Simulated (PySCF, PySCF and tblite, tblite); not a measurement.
# C5H6N2O2: a path driven as a shift of bonds, and NMR exchange, part 2 of 2

PySCF and tblite. Atoms count from 0.

### Step 12. Kinetics and line shapes

What the job is given:

```
{"job": {"smiles": "COC(=O)c1cc[nH]n1", "charge": 0, "mult": 1, "motion": "shift", "what": "1,2-shift in an azole", "atoms": [14, 7, 8], "drives": [{"terms": [["d", [14, 7], 1], ["d", [14, 8], -1]], "neg": true, "n": 14}], "study": "path", "level": {"kind": "nmr", "xc": "BP86", "basis": "pcSseg-1", "solvent": "acetone"}, "fields": [360, 500, 800], "first": 0, "seed": 395, "refine": {"xc": "PBE0", "basis": "def2-SVP"}, "kind": "path"}, "charge": 0, "multiplicity": 1}
C      3.031476     0.068126     0.201235
O      1.659161    -0.137713     0.495650
C      0.798042     0.247031    -0.450857
O      1.132595     0.742156    -1.500899
C     -0.600220     0.001268    -0.072186
C     -1.735127     0.298200    -0.860117
C     -2.799979    -0.104303    -0.096538
N     -2.282473    -0.597324     1.051497
N     -0.965118    -0.541815     1.083074
H      3.315682    -0.485068    -0.696898
H      3.230512     1.129219     0.034226
H      3.584339    -0.293557     1.064160
H     -1.734872     0.739591    -1.833737
H     -3.854733    -0.077388    -0.279253
H     -2.783698    -0.980432     1.838732
```

Output:

```text
stationary points (kcal/mol above the start)
  n  kind          group   xTB      DFT    lowest mode
  0  minimum      Cs       0.00     0.00      42.3
  1  saddle       C1      46.25    50.59   -1616.9
  2  minimum      Cs      -2.34     0.30      47.6

GFN2-xTB energies: T/K, barrier G, reaction G (kcal/mol), k forward, k back (1/s)
 150.00    42.09    -2.25      3e-49   1.57e-52
 200.00    42.08    -2.24    8.7e-34   3.07e-36
 250.00    42.07    -2.24   1.74e-24   1.92e-26
 298.15    42.06    -2.23   1.83e-18    4.2e-20
 350.00    42.06    -2.23   8.01e-14   3.24e-15
 400.00    42.05    -2.23   1.77e-10   1.07e-11
 500.00    42.04    -2.22   8.76e-06   9.35e-07

PBE0-D3(BJ)/def2-SVP energies: T/K, barrier G, reaction G (kcal/mol), k forward, k back (1/s)
 150.00    48.91    -1.86   3.43e-59   6.75e-62
 200.00    48.90    -1.85   3.05e-41   2.89e-43
 250.00    48.89    -1.85   1.88e-30   4.59e-32
 298.15    48.89    -1.84   1.82e-23   8.14e-25
 350.00    48.88    -1.84    4.4e-18   3.13e-19
 400.00    48.87    -1.83   3.31e-14   3.29e-15
 500.00    48.87    -1.83   9.13e-09   1.45e-09

BP86/pcSseg-1 + D3(BJ), IEF-PCM acetone energies: T/K, barrier G, reaction G (kcal/mol), k forward, k back (1/s)
 150.00    46.42     0.39   1.44e-55   5.31e-55
 200.00    46.42     0.40   1.59e-38    4.3e-38
 250.00    46.41     0.40   2.81e-28    6.3e-28
 298.15    46.40     0.41   1.21e-21    2.4e-21
 350.00    46.39     0.41   1.57e-16   2.83e-16
 400.00    46.39     0.41   7.55e-13   1.27e-12
 500.00    46.38     0.42   1.11e-07   1.69e-07
```

Barriers by level (kcal/mol; entropies in cal/(mol K)). Zero-point and thermal terms come from xTB in every row. ΔG‡ leaves symmetry out; the rate counts equivalent paths (a factor of 2); effective ΔG‡, where given, is the barrier that would give that rate by Eyring's equation alone:

```
                                  level    ΔE‡  with zero-point    ΔH‡  ΔS‡  ΔG‡ (298 K)  ΔE of reaction  k at 298 K (1/s)  effective ΔG‡
                               GFN2-xTB  46.25            42.10  42.12  0.2        42.06           -2.34           1.8e-18          41.65
                   PBE0-D3(BJ)/def2-SVP  53.07            48.93  48.95  0.2        48.89           -1.95           1.8e-23          48.48
BP86/pcSseg-1 + D3(BJ), IEF-PCM acetone  50.59            46.44  46.46  0.2        46.40            0.30           1.2e-21          45.99
```

Sites that the driver pairs across this motion, and where their lines would merge (no couplings; faster rotations or exchange between molecules can average them sooner):

```
nucleus        sites: shielding (ppm)  proton frequency (MHz)  spread (Hz)  coalescence (K)  lines at 298 K
    15N     N7: 31.9; N7 (end): -70.5                     800         8301        above 800               –
    15N     N8: -65.1; N8 (end): 34.8                     800         8096        above 800               –
    13C      C6: 48.2; C6 (end): 38.7                     800         1911        above 800               –
    13C      C4: 35.3; C4 (end): 44.8                     800         1910        above 800               –
    13C      C2: 14.6; C2 (end): 19.5                     800          982        above 800               –
    17O    O1: 140.5; O1 (end): 136.7                     800          415        above 800               –
     1H  H14: 21.42; H14 (end): 21.15                     800          219        above 800               –
    17O    O3: -54.4; O3 (end): -53.0                     800          146        above 800               –
```

Rows that set an atom against itself at the end compare its shielding in the two forms.

Lines of quadrupolar nuclei are broad, so their coalescence could hardly be seen.

### Step 13. Shieldings, start: PBE0/6-311G**

What the job is given:

```
{"job": {"kind": "nmr", "xc": "PBE0", "basis": "6-311G**", "pop": false}, "charge": 0, "multiplicity": 1}
C      3.030636     0.072468     0.194955
O      1.667216    -0.141933     0.503628
C      0.800734     0.236532    -0.435264
O      1.123427     0.729286    -1.488293
C     -0.605173    -0.008721    -0.055820
C     -1.727465     0.298961    -0.861847
C     -2.804798    -0.100236    -0.102798
N     -2.284607    -0.595798     1.049871
N     -0.966815    -0.552656     1.103927
H      3.320226    -0.476103    -0.713906
H      3.233839     1.141192     0.028529
H      3.602208    -0.292093     1.056425
H     -1.720139     0.747622    -1.851049
H     -3.876698    -0.072575    -0.285481
H     -2.797004    -0.977958     1.835211
```

Output:

```text
coarse grid: 13448 points
cycle   1  E = -453.5216742209  dE =  1.904e+00  |g| = 9.300e-01  |ddm| = 3.459e+00
cycle   2  E = -453.1517607109  dE =  3.699e-01  |g| = 1.676e+00  |ddm| = 2.193e+00
cycle   3  E = -453.6729008638  dE = -5.211e-01  |g| = 2.949e-01  |ddm| = 1.576e+00
cycle   4  E = -453.6876897734  dE = -1.479e-02  |g| = 1.134e-01  |ddm| = 2.932e-01
cycle   5  E = -453.6898006461  dE = -2.111e-03  |g| = 2.437e-02  |ddm| = 6.933e-02
cycle   6  E = -453.6899060816  dE = -1.054e-04  |g| = 1.063e-02  |ddm| = 2.131e-02
cycle   7  E = -453.6899286423  dE = -2.256e-05  |g| = 3.411e-03  |ddm| = 9.903e-03
cycle   8  E = -453.6899310033  dE = -2.361e-06  |g| = 6.416e-04  |ddm| = 2.843e-03
final grid: 132672 points
cycle   9  E = -453.6883531705  dE = -3.577e-05  |g| = 1.306e-02  |ddm| = 3.211e-02
cycle  10  E = -453.6883126650  dE =  4.051e-05  |g| = 1.966e-02  |ddm| = 2.277e-02
cycle  11  E = -453.6883824546  dE = -6.979e-05  |g| = 2.842e-03  |ddm| = 1.508e-02
cycle  12  E = -453.6883839623  dE = -1.508e-06  |g| = 6.595e-04  |ddm| = 2.240e-03
cycle  13  E = -453.6883840325  dE = -7.021e-08  |g| = 2.113e-04  |ddm| = 5.716e-04
cycle  14  E = -453.6883840418  dE = -9.300e-09  |g| = 4.365e-05  |ddm| = 1.671e-04
cycle  15  E = -453.6883840421  dE = -3.416e-10  |g| = 1.698e-05  |ddm| = 3.916e-05
converged SCF energy = -453.6883840421

GIAO shielding tensors (ppm)
atom      isotropic    diamagn.    paramagn.     s11        s22        s33       span
  0 C      136.873     239.864    -102.991    108.672    122.077    179.871     71.199
  1 O      160.769     392.998    -232.229    -13.469    245.566    250.209    263.678
  2 C       23.270     252.144    -228.874    -71.515     66.120     75.205    146.719
  3 O      -77.532     400.640    -478.172   -328.192   -221.056    316.651    644.843
  4 C       41.140     254.206    -213.066    -30.715     37.818    116.316    147.031
  5 C       73.486     255.348    -181.862     -5.429     59.383    166.503    171.932
  6 C       58.587     254.096    -195.509    -17.776     50.910    142.625    160.401
  7 N       48.520     324.768    -276.248    -62.332     75.284    132.608    194.940
  8 N      -78.409     325.011    -403.420   -355.140    -73.975    193.888    549.027
  9 H       27.765      27.750       0.015     24.226     25.565     33.503      9.277
 10 H       27.785      27.752       0.034     24.243     25.566     33.547      9.305
 11 H       27.966      27.678       0.289     24.052     26.699     33.148      9.096
 12 H       24.474      31.056      -6.582     21.620     24.921     26.879      5.259
 13 H       24.264      28.338      -4.074     21.832     25.242     25.717      3.886
 14 H       22.646      30.377      -7.732     16.921     24.056     26.960     10.040
```

It took 24 s on 1 thread of Arm Neoverse V1, shared host; peak memory 0.87 GiB.

Key values: HOMO -7.52 eV, LUMO -0.59 eV; dipole 3.07 D.

### Step 14. Single-point energy, saddle of leg 1: PBE0/6-311G**

What the job is given:

```
{"job": {"kind": "sp", "xc": "PBE0", "basis": "6-311G**", "pop": false}, "charge": 0, "multiplicity": 1}
C      2.958979     0.024207     0.254111
O      1.580302    -0.107491     0.552278
C      0.745049     0.240929    -0.423087
O      1.093128     0.637488    -1.506506
C     -0.674349     0.078962    -0.039222
C     -1.778853     0.314834    -0.862378
C     -2.877836    -0.041127    -0.090715
N     -2.483554    -0.363986     1.154645
N     -1.077975    -0.287641     1.190146
H      3.233505    -0.595866    -0.612179
H      3.210718     1.070011     0.023409
H      3.498925    -0.308295     1.147868
H     -1.753546     0.698056    -1.879880
H     -3.935330    -0.055208    -0.352442
H     -1.739164    -1.304872     1.443952
```

Output:

```text
coarse grid: 13448 points
cycle   1  E = -453.4460432740  dE =  1.874e+00  |g| = 9.204e-01  |ddm| = 3.470e+00
cycle   2  E = -453.0688422658  dE =  3.772e-01  |g| = 1.684e+00  |ddm| = 2.132e+00
cycle   3  E = -453.5879552191  dE = -5.191e-01  |g| = 3.096e-01  |ddm| = 1.574e+00
cycle   4  E = -453.6045090530  dE = -1.655e-02  |g| = 1.110e-01  |ddm| = 2.919e-01
cycle   5  E = -453.6065160445  dE = -2.007e-03  |g| = 2.459e-02  |ddm| = 7.031e-02
cycle   6  E = -453.6066168072  dE = -1.008e-04  |g| = 1.171e-02  |ddm| = 2.324e-02
cycle   7  E = -453.6066425096  dE = -2.570e-05  |g| = 3.693e-03  |ddm| = 1.007e-02
cycle   8  E = -453.6066452518  dE = -2.742e-06  |g| = 7.968e-04  |ddm| = 3.259e-03
final grid: 132672 points
cycle   9  E = -453.6061622980  dE = -4.046e-05  |g| = 1.241e-02  |ddm| = 3.084e-02
cycle  10  E = -453.6061268900  dE =  3.541e-05  |g| = 1.869e-02  |ddm| = 2.115e-02
cycle  11  E = -453.6061883396  dE = -6.145e-05  |g| = 2.635e-03  |ddm| = 1.389e-02
cycle  12  E = -453.6061895513  dE = -1.212e-06  |g| = 6.385e-04  |ddm| = 2.014e-03
cycle  13  E = -453.6061896162  dE = -6.497e-08  |g| = 2.336e-04  |ddm| = 5.810e-04
cycle  14  E = -453.6061896276  dE = -1.141e-08  |g| = 5.401e-05  |ddm| = 1.850e-04
cycle  15  E = -453.6061896282  dE = -5.083e-10  |g| = 2.063e-05  |ddm| = 4.655e-05
converged SCF energy = -453.6061896282
```

Run time: 12 s. Hardware: 1 thread of Arm Neoverse V1, shared host; peak memory 0.66 GiB.

Key values: HOMO -8.04 eV, LUMO -1.28 eV; dipole 1.22 D.

### Step 15. Shieldings, end: PBE0/6-311G**

What the job is given:

```
{"job": {"kind": "nmr", "xc": "PBE0", "basis": "6-311G**", "pop": false}, "charge": 0, "multiplicity": 1}
C      2.847482    -0.035079     0.347639
O      1.448115    -0.176003     0.524289
C      0.685725     0.250525    -0.497360
O      1.124952     0.725419    -1.510879
C     -0.737339     0.056344    -0.202366
C     -1.862234     0.351200    -0.956910
C     -2.936016    -0.061284    -0.146498
N     -2.509634    -0.567395     1.009472
N     -1.195007    -0.487250     0.954670
H      3.188436    -0.598654    -0.533210
H      3.118538     1.021822     0.208580
H      3.314852    -0.430726     1.256634
H     -1.875584     0.799586    -1.946639
H     -4.003879    -0.011648    -0.354981
H     -0.619843    -0.811514     1.722791
```

Output:

```text
coarse grid: 13448 points
cycle   1  E = -453.5248952546  dE =  1.898e+00  |g| = 9.359e-01  |ddm| = 3.454e+00
cycle   2  E = -453.0764158413  dE =  4.485e-01  |g| = 1.801e+00  |ddm| = 2.308e+00
cycle   3  E = -453.6766722719  dE = -6.003e-01  |g| = 2.877e-01  |ddm| = 1.705e+00
cycle   4  E = -453.6903567574  dE = -1.368e-02  |g| = 1.119e-01  |ddm| = 2.614e-01
cycle   5  E = -453.6923654184  dE = -2.009e-03  |g| = 2.301e-02  |ddm| = 6.999e-02
cycle   6  E = -453.6924727587  dE = -1.073e-04  |g| = 8.276e-03  |ddm| = 2.361e-02
cycle   7  E = -453.6924864614  dE = -1.370e-05  |g| = 3.203e-03  |ddm| = 8.635e-03
cycle   8  E = -453.6924886280  dE = -2.167e-06  |g| = 8.475e-04  |ddm| = 2.687e-03
final grid: 132672 points
cycle   9  E = -453.6913087862  dE = -3.374e-05  |g| = 1.335e-02  |ddm| = 3.136e-02
cycle  10  E = -453.6912627035  dE =  4.608e-05  |g| = 2.056e-02  |ddm| = 2.344e-02
cycle  11  E = -453.6913395596  dE = -7.686e-05  |g| = 2.793e-03  |ddm| = 1.585e-02
cycle  12  E = -453.6913409920  dE = -1.432e-06  |g| = 6.379e-04  |ddm| = 2.157e-03
cycle  13  E = -453.6913410572  dE = -6.527e-08  |g| = 2.061e-04  |ddm| = 5.189e-04
cycle  14  E = -453.6913410659  dE = -8.672e-09  |g| = 5.626e-05  |ddm| = 1.694e-04
cycle  15  E = -453.6913410664  dE = -5.282e-10  |g| = 2.240e-05  |ddm| = 5.226e-05
converged SCF energy = -453.6913410664

GIAO shielding tensors (ppm)
atom      isotropic    diamagn.    paramagn.     s11        s22        s33       span
  0 C      136.685     240.486    -103.801    107.346    121.993    180.718     73.372
  1 O      167.624     396.708    -229.084     -4.507    239.975    267.403    271.910
  2 C       29.000     251.724    -222.724    -64.177     75.041     76.134    140.311
  3 O      -75.275     400.460    -475.736   -329.699   -213.774    317.647    647.346
  4 C       52.223     256.246    -204.023     -9.592     40.461    125.801    135.393
  5 C       72.725     256.850    -184.125     -6.868     58.592    166.450    173.318
  6 C       45.890     252.751    -206.861    -39.071     43.707    133.034    172.105
  7 N      -80.687     319.800    -400.487   -353.412    -78.223    189.575    542.988
  8 N       46.991     326.733    -279.742    -60.210     67.105    134.078    194.288
  9 H       27.752      28.102      -0.350     24.161     25.512     33.584      9.422
 10 H       27.774      28.105      -0.332     24.173     25.516     33.632      9.459
 11 H       28.020      28.188      -0.168     24.112     26.685     33.263      9.151
 12 H       24.518      31.819      -7.301     21.937     24.606     27.011      5.074
 13 H       24.022      27.927      -3.906     21.447     24.362     26.256      4.808
 14 H       22.030      33.941     -11.911     15.787     24.853     25.449      9.662
```

Run time: 25 s. Hardware: 1 thread of Arm Neoverse V1, shared host; peak memory 0.87 GiB.

In short: HOMO -7.52 eV, LUMO -1.13 eV; dipole 2.21 D.

### Step 16. Second level: PBE0/6-311G** + D3(BJ)

What the job is given:

```
{"job": {"smiles": "COC(=O)c1cc[nH]n1", "charge": 0, "mult": 1, "motion": "shift", "what": "1,2-shift in an azole", "atoms": [14, 7, 8], "drives": [{"terms": [["d", [14, 7], 1], ["d", [14, 8], -1]], "neg": true, "n": 14}], "study": "path", "level": {"kind": "nmr", "xc": "PBE0", "basis": "6-311G**", "wide": true}, "fields": [360, 500, 800], "first": 0, "seed": 395, "refine": {"xc": "PBE0", "basis": "def2-SVP"}, "kind": "pathvar"}, "charge": 0, "multiplicity": 1}
C      3.031476     0.068126     0.201235
O      1.659161    -0.137713     0.495650
C      0.798042     0.247031    -0.450857
O      1.132595     0.742156    -1.500899
C     -0.600220     0.001268    -0.072186
C     -1.735127     0.298200    -0.860117
C     -2.799979    -0.104303    -0.096538
N     -2.282473    -0.597324     1.051497
N     -0.965118    -0.541815     1.083074
H      3.315682    -0.485068    -0.696898
H      3.230512     1.129219     0.034226
H      3.584339    -0.293557     1.064160
H     -1.734872     0.739591    -1.833737
H     -3.854733    -0.077388    -0.279253
H     -2.783698    -0.980432     1.838732
```

Output:

```text
stationary points (kcal/mol above the start)
  n  kind          group   xTB      DFT    lowest mode
  0  minimum      Cs       0.00     0.00      42.3
  1  saddle       C1      46.25    51.59   -1616.9
  2  minimum      Cs      -2.34    -1.99      47.6

GFN2-xTB energies: T/K, barrier G, reaction G (kcal/mol), k forward, k back (1/s)
 150.00    42.09    -2.25      3e-49   1.57e-52
 200.00    42.08    -2.24    8.7e-34   3.07e-36
 250.00    42.07    -2.24   1.74e-24   1.92e-26
 298.15    42.06    -2.23   1.83e-18    4.2e-20
 350.00    42.06    -2.23   8.01e-14   3.24e-15
 400.00    42.05    -2.23   1.77e-10   1.07e-11
 500.00    42.04    -2.22   8.76e-06   9.35e-07

PBE0-D3(BJ)/def2-SVP energies: T/K, barrier G, reaction G (kcal/mol), k forward, k back (1/s)
 150.00    48.91    -1.86   3.43e-59   6.75e-62
 200.00    48.90    -1.85   3.05e-41   2.89e-43
 250.00    48.89    -1.85   1.88e-30   4.59e-32
 298.15    48.89    -1.84   1.82e-23   8.14e-25
 350.00    48.88    -1.84    4.4e-18   3.13e-19
 400.00    48.87    -1.83   3.31e-14   3.29e-15
 500.00    48.87    -1.83   9.13e-09   1.45e-09

BP86/pcSseg-1 + D3(BJ), IEF-PCM acetone energies: T/K, barrier G, reaction G (kcal/mol), k forward, k back (1/s)
 150.00    46.42     0.39   1.44e-55   5.31e-55
 200.00    46.42     0.40   1.59e-38    4.3e-38
 250.00    46.41     0.40   2.81e-28    6.3e-28
 298.15    46.40     0.41   1.21e-21    2.4e-21
 350.00    46.39     0.41   1.57e-16   2.83e-16
 400.00    46.39     0.41   7.55e-13   1.27e-12
 500.00    46.38     0.42   1.11e-07   1.69e-07

PBE0/6-311G** + D3(BJ) energies: T/K, barrier G, reaction G (kcal/mol), k forward, k back (1/s)
 150.00    47.43    -1.90   4.97e-57   8.53e-60
 200.00    47.42    -1.89   1.27e-39   1.09e-41
 250.00    47.41    -1.89   3.73e-29   8.38e-31
 298.15    47.40    -1.88   2.22e-22   9.29e-24
 350.00    47.40    -1.88   3.71e-17   2.49e-18
 400.00    47.39    -1.87   2.14e-13   2.02e-14
 500.00    47.38    -1.87   4.06e-08   6.18e-09
```

Barriers by level (kcal/mol; entropies in cal/(mol K)). Zero-point and thermal terms come from xTB in every row. ΔG‡ leaves symmetry out; the rate counts equivalent paths (a factor of 2); effective ΔG‡, where given, is the barrier that would give that rate by Eyring's equation alone:

```
                                  level    ΔE‡  with zero-point    ΔH‡  ΔS‡  ΔG‡ (298 K)  ΔE of reaction  k at 298 K (1/s)  effective ΔG‡
                               GFN2-xTB  46.25            42.10  42.12  0.2        42.06           -2.34           1.8e-18          41.65
                   PBE0-D3(BJ)/def2-SVP  53.07            48.93  48.95  0.2        48.89           -1.95           1.8e-23          48.48
BP86/pcSseg-1 + D3(BJ), IEF-PCM acetone  50.59            46.44  46.46  0.2        46.40            0.30           1.2e-21          45.99
                 PBE0/6-311G** + D3(BJ)  51.59            47.44  47.46  0.2        47.40           -1.99           2.2e-22          46.99
```

### Step 17. What came out

This closing draws on all 2 parts.

| quantity | value |
| --- | --- |
| barrier (BP86/pcSseg-1 + D3(BJ), IEF-PCM acetone) | ΔE‡ 50.6, ΔG‡(298 K) 46.4 kcal/mol |
| barrier (GFN2-xTB) | ΔE‡ 46.2 kcal/mol |
| rate at 298 K | 1.2e-21 s⁻¹ |
| end of the path | 0.3 kcal/mol from the start |

What this shows: DFT puts the top 50.6 kcal/mol above the start (xTB: 46.2); the rate from the DFT barrier is 1.2e-21 s⁻¹ at 298 K. An error of 1.4 kcal/mol changes that rate tenfold. The moving atom is hydrogen and the barrier is narrow, so tunnelling, which is left out, should speed the exchange. PBE0/6-311G** + D3(BJ) moves the barrier from 50.6 to 51.6 kcal/mol.
